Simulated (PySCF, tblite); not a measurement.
# C₈H₄F₃N: changes of charge

Wanted: changes of charge for C₈H₄F₃N (`N#Cc1cccc(C(F)(F)F)c1`).

Programs: tblite 0.8.0 and PySCF 2.14.0, with routines of our own; each step states its level. All values are computed. Atoms count from 0.

## (1) The starting structure

16 atoms, charge 0, multiplicity 1; geometry from: start built from the parent or by distance geometry.

## (2) Relaxing the molecule with GFN2-xTB

The job: settings as JSON, then the geometry in Å.

```
{"job": {"kind": "relax", "xc": "GFN2-xTB", "basis": "xTB"}, "charge": 0, "multiplicity": 1}
N      3.418900    -1.923500    -1.262500
C      2.530700    -1.243700    -0.877100
C      1.493300    -0.439200    -0.353400
C      1.752400     0.841900     0.163600
C      0.715300     1.624700     0.675800
C     -0.611000     1.172200     0.599600
C     -0.897600    -0.084900     0.066200
C     -2.315100    -0.564400     0.000400
F     -2.427800    -1.931500     0.122200
F     -2.917600    -0.262500    -1.188600
F     -3.134700    -0.045200     0.952200
C      0.144000    -0.893000    -0.412200
H      2.768300     1.195200     0.249400
H      0.945700     2.607300     1.072800
H     -1.407000     1.829400     0.984700
H     -0.073100    -1.864900    -0.815900
```

On the command line:

```bash
$ OMP_NUM_THREADS=1 python redox_run.py task.json out
```

One launch serves the whole session: the jobs run in the order shown.

What it wrote:

```text
step      E/eV     max force
  0    -986.13933    4.250
  1    -985.75601   14.969
  2    -986.29165    1.522
  3    -986.31150    0.677
  4    -986.32797    0.733
  5    -986.33648    0.614
  6    -986.34158    0.136
  7    -986.34417    0.140
  8    -986.34674    0.271
  9    -986.34777    0.156
 10    -986.34823    0.043
 11    -986.34854    0.094
 12    -986.34880    0.104
 13    -986.34892    0.050
 14    -986.34896    0.014
 15    -986.34899    0.035
 16    -986.34902    0.035
 17    -986.34904    0.017
 18    -986.34906    0.009
```

Step by step: (the energy doesn't fall at every step)

```
step  energy from step 0 (eV)  largest force (eV/Å)
   0                   0.0000                4.2501
   1                   0.3833               14.9691
   2                  -0.1523                1.5222
   3                  -0.1722                0.6767
   4                  -0.1886                0.7327
   5                  -0.1972                0.6137
   6                  -0.2023                0.1359
   7                  -0.2048                0.1398
   8                  -0.2074                0.2710
   9                  -0.2084                0.1559
  10                  -0.2089                0.0426
  11                  -0.2092                0.0939
  12                  -0.2095                0.1039
  13                  -0.2096                0.0497
  14                  -0.2096                0.0141
  15                  -0.2097                0.0352
  16                  -0.2097                0.0351
  17                  -0.2097                0.0172
  18                  -0.2097                0.0092
```

Close pairs (by a distance rule), those that changed most:

```csv
bond,before (Å),after (Å),change (Å)
N0–C1,1.183,1.145,-0.038
C7–F8,1.377,1.341,-0.037
C2–C11,1.425,1.393,-0.031
C5–H14,1.102,1.079,-0.023
C7–F9,1.367,1.347,-0.020
C7–F10,1.359,1.341,-0.019
C4–C5,1.403,1.385,-0.018
C6–C11,1.402,1.386,-0.017
```

The next job starts from the end point, and lists it.

## (3) Vibrational analysis with GFN2-xTB

The job: settings as JSON, then the geometry in Å.

```
{"job": {"kind": "ir", "xc": "GFN2-xTB", "basis": "xTB"}, "charge": 0, "multiplicity": 1}
N      3.365602    -1.882979    -1.246323
C      2.507570    -1.237388    -0.848509
C      1.453378    -0.428638    -0.355867
C      1.736517     0.827384     0.181861
C      0.707830     1.620008     0.655771
C     -0.601943     1.171910     0.601594
C     -0.876367    -0.084517     0.074707
C     -2.298947    -0.568737    -0.002897
F     -2.396678    -1.900056     0.119527
F     -2.871146    -0.254458    -1.181167
F     -3.079158    -0.035602     0.947949
C      0.140150    -0.890873    -0.411837
H      2.760012     1.168522     0.222263
H      0.924184     2.591965     1.070938
H     -1.407955     1.786798     0.970929
H     -0.078246    -1.865449    -0.821761
```

What it wrote:

```text
mode    cm-1     km/mol
  1       9.5      0.84
  2     103.6      5.41
  3     106.4      5.16
  4     138.9      1.51
  5     193.3      1.29
  6     286.1      1.33
  7     317.5     12.31
  8     350.7      2.27
  9     359.8      2.39
 10     431.7      0.68
 11     444.3      0.69
 12     505.0     18.18
 13     509.6      5.04
 14     554.4      6.31
 15     609.0     22.44
 16     624.0      1.56
 17     665.4      9.41
 18     697.2      5.52
 19     801.0     30.42
 20     863.0     14.84
 21     885.7      1.54
 22     908.4      0.18
 23     931.5      0.06
 24     986.4      6.54
 25    1037.4    314.40
 26    1068.7    193.58
 27    1086.5    147.78
 28    1132.2      7.55
 29    1177.6     79.35
 30    1190.5     41.59
 31    1257.9      0.04
 32    1277.0     84.17
 33    1318.7      2.15
 34    1423.9      3.05
 35    1456.9      2.53
 36    1573.2      1.36
 37    1588.2      8.20
 38    2383.5    164.30
 39    3095.8      1.89
 40    3102.6      0.81
 41    3103.3      6.98
 42    3110.9     10.47
ZPE 261.188  H(298)-E 290.551  G(298)-E 165.791 kJ/mol  S 418.45 J/(mol K)
```

Which atoms move in the most intense modes:

| cm⁻¹ | km/mol | atoms |
| --- | --- | --- |
| 801 | 30.4 | H13 21 %, H12 20 %, H14 20 % |
| 1037 | 314.4 | C7 73 %, F9 19 % |
| 1069 | 193.6 | C7 60 %, F8 18 % |
| 1086 | 147.8 | C7 41 %, F10 13 %, H15 12 % |
| 1178 | 79.3 | H15 35 %, H12 16 %, C2 13 %, H14 13 % |
| 1190 | 41.6 | H13 46 %, H14 17 % |
| 1277 | 84.2 | C6 27 %, C7 21 %, C2 20 % |
| 2384 | 164.3 | C1 60 %, N0 39 % |

## (4) Relaxing the molecule at PBE0-D3(BJ)/ma-def2-SVP

Settings changed since step 3:

```diff
@@ -1,2 +1,2 @@
-{"job": {"kind": "ir", "xc": "GFN2-xTB", "basis": "xTB"}, "charge": 0, "multiplicity": 1}
+{"job": {"xc": "PBE0", "basis": "ma-def2-SVP", "d3": "d3bj", "grid": 1, "kind": "geom"}, "charge": 0, "multiplicity": 1}
 N      3.365602    -1.882979    -1.246323
```

What it wrote:

```text
step   0  E = -660.37683660  max force = 0.026388
step   1  E = -660.37853760  max force = 0.004555
step   2  E = -660.37860067  max force = 0.001624
step   3  E = -660.37862050  max force = 0.000746
step   4  E = -660.37862457  max force = 0.001018
step   5  E = -660.37863031  max force = 0.000861
step   6  E = -660.37862945  max force = 0.000690
step   7  E = -660.37863310  max force = 0.000302
optimisation converged
```

Run time: 4.3 min. Hardware: 1 thread of Arm Neoverse V1, shared host; peak memory 1.3 GiB.

Step by step:

```csv
step,energy from step 0 (eV),largest force component (eV/Å)
0,0.0000,1.3569
1,-0.0463,0.2342
2,-0.0480,0.0835
3,-0.0485,0.0384
4,-0.0487,0.0523
5,-0.0488,0.0443
6,-0.0488,0.0355
7,-0.0489,0.0155
```

Distances of close pairs at the start and the end, largest changes first:

| bond | before (Å) | after (Å) | change (Å) |
| --- | --- | --- | --- |
| C1–C2 | 1.417 | 1.433 | +0.016 |
| N0–C1 | 1.145 | 1.159 | +0.014 |
| C5–H14 | 1.079 | 1.092 | +0.013 |
| C4–H13 | 1.079 | 1.092 | +0.013 |
| C3–H12 | 1.080 | 1.091 | +0.012 |
| C11–H15 | 1.080 | 1.091 | +0.011 |
| C3–C4 | 1.382 | 1.391 | +0.009 |
| C2–C11 | 1.393 | 1.402 | +0.008 |

The next job starts from the end point, and lists it.

```
                         at the end point                value
  point group (found at 0.08 Å tolerance)                   C1
rotational constants (GHz, main isotopes)  1.797, 0.584, 0.477
                        dipole moment (D)                 3.90
```

## (5) Single point (C8H4F3N): wB97X-D3(BJ)/ma-def2-SVP

Geometry: PBE0-D3(BJ)/ma-def2-SVP.

The job: settings as JSON, then the geometry in Å.

```
{"job": {"kind": "sp", "xc": "wB97X", "basis": "ma-def2-SVP", "d3": "d3bj", "grid": 2}, "charge": 0, "multiplicity": 1}
N      3.341997    -1.973502    -1.293643
C      2.494959    -1.296382    -0.884878
C      1.449368    -0.458049    -0.377317
C      1.756617     0.804108     0.149557
C      0.737658     1.612304     0.644076
C     -0.582705     1.171700     0.616678
C     -0.885520    -0.087294     0.091564
C     -2.325629    -0.526560     0.024521
F     -2.442518    -1.844682    -0.150120
F     -2.963489     0.066895    -0.994662
F     -2.989876    -0.205003     1.140599
C      0.121699    -0.906467    -0.407097
H      2.794462     1.141438     0.169243
H      0.975492     2.594492     1.057038
H     -1.382599     1.803784     1.007840
H     -0.114060    -1.890004    -0.815478
```

What it wrote:

```text
coarse grid: 15488 points
cycle   1  E = -660.9249090729  dE =  2.665e+00  |g| = 1.031e+00  |ddm| = 1.113e+01
cycle   2  E = -660.8872424599  dE =  3.767e-02  |g| = 1.218e+00  |ddm| = 4.729e+00
cycle   3  E = -661.1493011619  dE = -2.621e-01  |g| = 1.486e-01  |ddm| = 2.729e+00
cycle   4  E = -661.1529309421  dE = -3.630e-03  |g| = 8.125e-02  |ddm| = 3.996e-01
cycle   5  E = -661.1542849495  dE = -1.354e-03  |g| = 1.720e-02  |ddm| = 1.426e-01
cycle   6  E = -661.1543465535  dE = -6.160e-05  |g| = 3.139e-03  |ddm| = 4.327e-02
cycle   7  E = -661.1543494919  dE = -2.938e-06  |g| = 1.378e-03  |ddm| = 1.196e-02
final grid: 156960 points
cycle   8  E = -661.2408587049  dE = -3.016e-05  |g| = 4.542e-03  |ddm| = 1.477e-01
cycle   9  E = -661.2408597934  dE = -1.089e-06  |g| = 3.965e-03  |ddm| = 1.669e-02
cycle  10  E = -661.2408622551  dE = -2.462e-06  |g| = 3.364e-04  |ddm| = 8.330e-03
cycle  11  E = -661.2408622773  dE = -2.226e-08  |g| = 1.374e-04  |ddm| = 1.508e-03
cycle  12  E = -661.2408622822  dE = -4.916e-09  |g| = 5.160e-05  |ddm| = 5.552e-04
converged SCF energy = -661.2408622822
```

It took 35 s on 1 thread of Arm Neoverse V1, shared host; peak memory 1.1 GiB.

Orbitals, density, ELF and potential are computed afterwards from the orbital file.

Frontier orbitals at wB97X/ma-def2-SVP, with the share of their density that lies nearest to each atom:

| orbital | energy (eV) | lies on |
| --- | --- | --- |
| HOMO | -10.56 | C2, C5 about 22 % each; N0 17 %; C11 9 % |
| LUMO | -0.25 | C2, C5 about 19 % each; C3 13 %; N0 11 % |

ELF in a plane through or near 13 of the atoms.

Ten even steps from ' ' (0.00) to '@' (1.00):
```
                                                        
                                                        
                      ..::                              
                    ##@@@@@@                            
                    @@@@@@@@..  ..++++                  
            ....    ==@@@@%%..::@@@@@@%%                
          **@@@@%%--==++--::##**@@@@@@##                
          @@@@@@@@##++@@--**==****%%**                  
          --@@@@@@::++++--::++**##::    --==--          
                ::##@@##..  ++::--**==--======..        
          ......--++::::**==##==..@@**::==::::          
      ..::++##++##%%::++%%++**##++%%::::--..            
    ..==**##%%..####++==++==##--  ::**##==              
    --##@@::--%%##**..  ##@@@@++  **%%%%%%++..          
    --##@@@@####**++    ##@@@@==  ++####**==..          
    ..++##%%%%++--::    ..####      ::::..              
        --==--::                                        
                                                        
                                                        
                                                        
```
The map spans 12.2 Å across and 10.9 Å up, centred on the molecule. Atoms in the plane (x, y in Å): N0 (-3.5, -2.1), C1 (-2.6, -1.4), C2 (-1.5, -0.5), C3 (-1.7, 0.9), C4 (-0.6, 1.8), C5 (0.7, 1.3), C6 (0.9, -0.1), C7 (2.3, -0.6), C11 (-0.2, -1.0), H12 (-2.7, 1.3), H13 (-0.8, 2.9), H14 (1.5, 2.0), H15 (0.0, -2.1).

log10 of the density (e/Å³) in the same plane.

Ten even steps from ' ' (-4.0) to '@' (1.7):
```
                                                        
                                                        
                  ..::::::::....                        
                ..::--======--::::......                
            ....::--++******==--------::..              
          ::------==++**##**++++++++++--::..            
        ..--==++++++**##@@##########**==--::..          
        ::==++################@@##**++====----..        
        ::--++**####@@##****######**++++++++==--..      
      ..::--==++**######**++######**********++==::      
    ..::--====++**##%%##****##@@%%########**++--::      
  ..::--==++****##########%%####**##%%%%**++==--..      
  ..--==++**##%%@@##****######**++**####**++==::..      
  ::--++**%%@@####**++++**####++++**%%%%##++==::        
  ::--==**####****++====++++++====++******++--..        
  ..::==++++++++==----::--==--------======--::          
    ..::--====----::................::::....            
      ....::::....                                      
                                                        
                                                        
```
The map spans 12.2 Å across and 10.9 Å up, centred on the molecule. Atoms in the plane (x, y in Å): N0 (-3.5, -2.1), C1 (-2.6, -1.4), C2 (-1.5, -0.5), C3 (-1.7, 0.9), C4 (-0.6, 1.8), C5 (0.7, 1.3), C6 (0.9, -0.1), C7 (2.3, -0.6), C11 (-0.2, -1.0), H12 (-2.7, 1.3), H13 (-0.8, 2.9), H14 (1.5, 2.0), H15 (0.0, -2.1).

On the surface of density 0.002 e/bohr³ the electrostatic potential runs from -1.56 V near N0 to 1.52 V near H13.

## (6) Single point (C₈H₄F₃N− (doublet)): wB97X-D3(BJ)/ma-def2-SVP

Geometry: PBE0-D3(BJ)/ma-def2-SVP, that of another charge or spin state.

Settings changed since step 5:

```diff
@@ -1,2 +1,2 @@
-{"job": {"kind": "sp", "xc": "wB97X", "basis": "ma-def2-SVP", "d3": "d3bj", "grid": 2}, "charge": 0, "multiplicity": 1}
+{"job": {"kind": "sp", "xc": "wB97X", "basis": "ma-def2-SVP", "d3": "d3bj", "grid": 2}, "charge": -1, "multiplicity": 2}
 N      3.341997    -1.973502    -1.293643
```

What it wrote:

```text
final grid: 156960 points
cycle   1  E = -661.2452691660  dE = -1.526e-02  |g| = 1.499e-01  |ddm| = 1.194e+00
cycle   2  E = -661.2459706620  dE = -7.015e-04  |g| = 1.565e-01  |ddm| = 8.544e-01
cycle   3  E = -661.2572958404  dE = -1.133e-02  |g| = 3.179e-02  |ddm| = 3.002e-01
cycle   4  E = -661.2577827951  dE = -4.870e-04  |g| = 7.847e-03  |ddm| = 6.132e-02
cycle   5  E = -661.2579044532  dE = -1.217e-04  |g| = 4.540e-03  |ddm| = 7.847e-02
cycle   6  E = -661.2579611594  dE = -5.671e-05  |g| = 1.997e-03  |ddm| = 6.818e-02
cycle   7  E = -661.2579720864  dE = -1.093e-05  |g| = 1.313e-03  |ddm| = 2.039e-02
cycle   8  E = -661.2579776158  dE = -5.529e-06  |g| = 6.412e-04  |ddm| = 1.277e-02
cycle   9  E = -661.2579801271  dE = -2.511e-06  |g| = 3.842e-04  |ddm| = 7.464e-03
cycle  10  E = -661.2579812463  dE = -1.119e-06  |g| = 3.017e-04  |ddm| = 5.269e-03
cycle  11  E = -661.2579819731  dE = -7.267e-07  |g| = 2.141e-04  |ddm| = 4.913e-03
cycle  12  E = -661.2579824365  dE = -4.634e-07  |g| = 1.863e-04  |ddm| = 3.944e-03
cycle  13  E = -661.2579829358  dE = -4.994e-07  |g| = 1.528e-04  |ddm| = 5.101e-03
cycle  14  E = -661.2579833785  dE = -4.426e-07  |g| = 1.087e-04  |ddm| = 6.200e-03
cycle  15  E = -661.2579836094  dE = -2.310e-07  |g| = 7.568e-05  |ddm| = 5.258e-03
cycle  16  E = -661.2579836759  dE = -6.648e-08  |g| = 4.143e-05  |ddm| = 2.910e-03
cycle  17  E = -661.2579836955  dE = -1.954e-08  |g| = 2.509e-05  |ddm| = 1.697e-03
cycle  18  E = -661.2579836990  dE = -3.584e-09  |g| = 1.379e-05  |ddm| = 6.845e-04
converged SCF energy = -661.2579836990
```

Wall time 81 s (1 thread of Arm Neoverse V1, shared host); peak memory 1.4 GiB.

## (7) Optimising the geometry with GFN2-xTB

This step treats C₈H₄F₃N− (doublet), labelled `[N-]=[C]c1cccc(C(F)(F)F)c1` (the label fixes atoms and charge, not where charge and spin sit).

The job: settings as JSON, then the geometry in Å.

```
{"job": {"kind": "relax", "xc": "GFN2-xTB", "basis": "xTB"}, "charge": -1, "multiplicity": 2}
N      3.358200    -1.979600    -1.298900
C      2.484200    -1.287700    -0.907900
C      1.466800    -0.465700    -0.374100
C      1.754100     0.818700     0.129000
C      0.734400     1.608500     0.655400
C     -0.593700     1.170000     0.607900
C     -0.885100    -0.081500     0.080600
C     -2.314200    -0.517500     0.029500
F     -2.433500    -1.851500    -0.151300
F     -2.972800     0.064200    -0.989400
F     -2.996800    -0.209000     1.133700
C      0.113200    -0.913200    -0.407200
H      2.783300     1.143800     0.185800
H      0.982900     2.592600     1.048200
H     -1.390100     1.820700     1.008300
H     -0.120400    -1.888100    -0.794500
```

What it wrote:

```text
step      E/eV     max force
  0    -991.72638    2.457
  1    -991.84413    1.440
  2    -991.88355    0.393
  3    -991.89017    0.658
  4    -991.89282    0.620
  5    -991.89662    0.079
  6    -991.89739    0.079
  7    -991.89821    0.076
  8    -991.89864    0.057
  9    -991.89899    0.042
 10    -991.89914    0.036
 11    -991.89925    0.028
 12    -991.89934    0.026
 13    -991.89941    0.019
 14    -991.89945    0.018
 15    -991.89949    0.016
 16    -991.89952    0.020
 17    -991.89956    0.018
 18    -991.89958    0.010
 19    -991.89959    0.009
```

Step by step:

```csv
step,energy from step 0 (eV),largest force (eV/Å)
0,0.0000,2.4571
1,-0.1178,1.4401
2,-0.1572,0.3931
3,-0.1638,0.6580
4,-0.1664,0.6202
5,-0.1702,0.0789
6,-0.1710,0.0795
7,-0.1718,0.0757
8,-0.1723,0.0570
9,-0.1726,0.0422
10,-0.1728,0.0356
11,-0.1729,0.0276
12,-0.1730,0.0264
13,-0.1730,0.0191
14,-0.1731,0.0184
15,-0.1731,0.0162
16,-0.1731,0.0202
17,-0.1732,0.0180
18,-0.1732,0.0103
19,-0.1732,0.0090
```

Close pairs (by a distance rule), those that changed most:

```
  bond  before (Å)  after (Å)  change (Å)
 C2–C3       1.409      1.448      +0.039
 C1–C2       1.413      1.375      -0.038
 C5–C6       1.389      1.424      +0.035
 C3–C4       1.393      1.362      -0.031
C5–H14       1.104      1.078      -0.026
 C7–F9       1.345      1.371      +0.025
C7–F10       1.334      1.359      +0.025
C6–C11       1.388      1.370      -0.018
```

The end geometry stands in the next job.

[end of part 1 of 4]
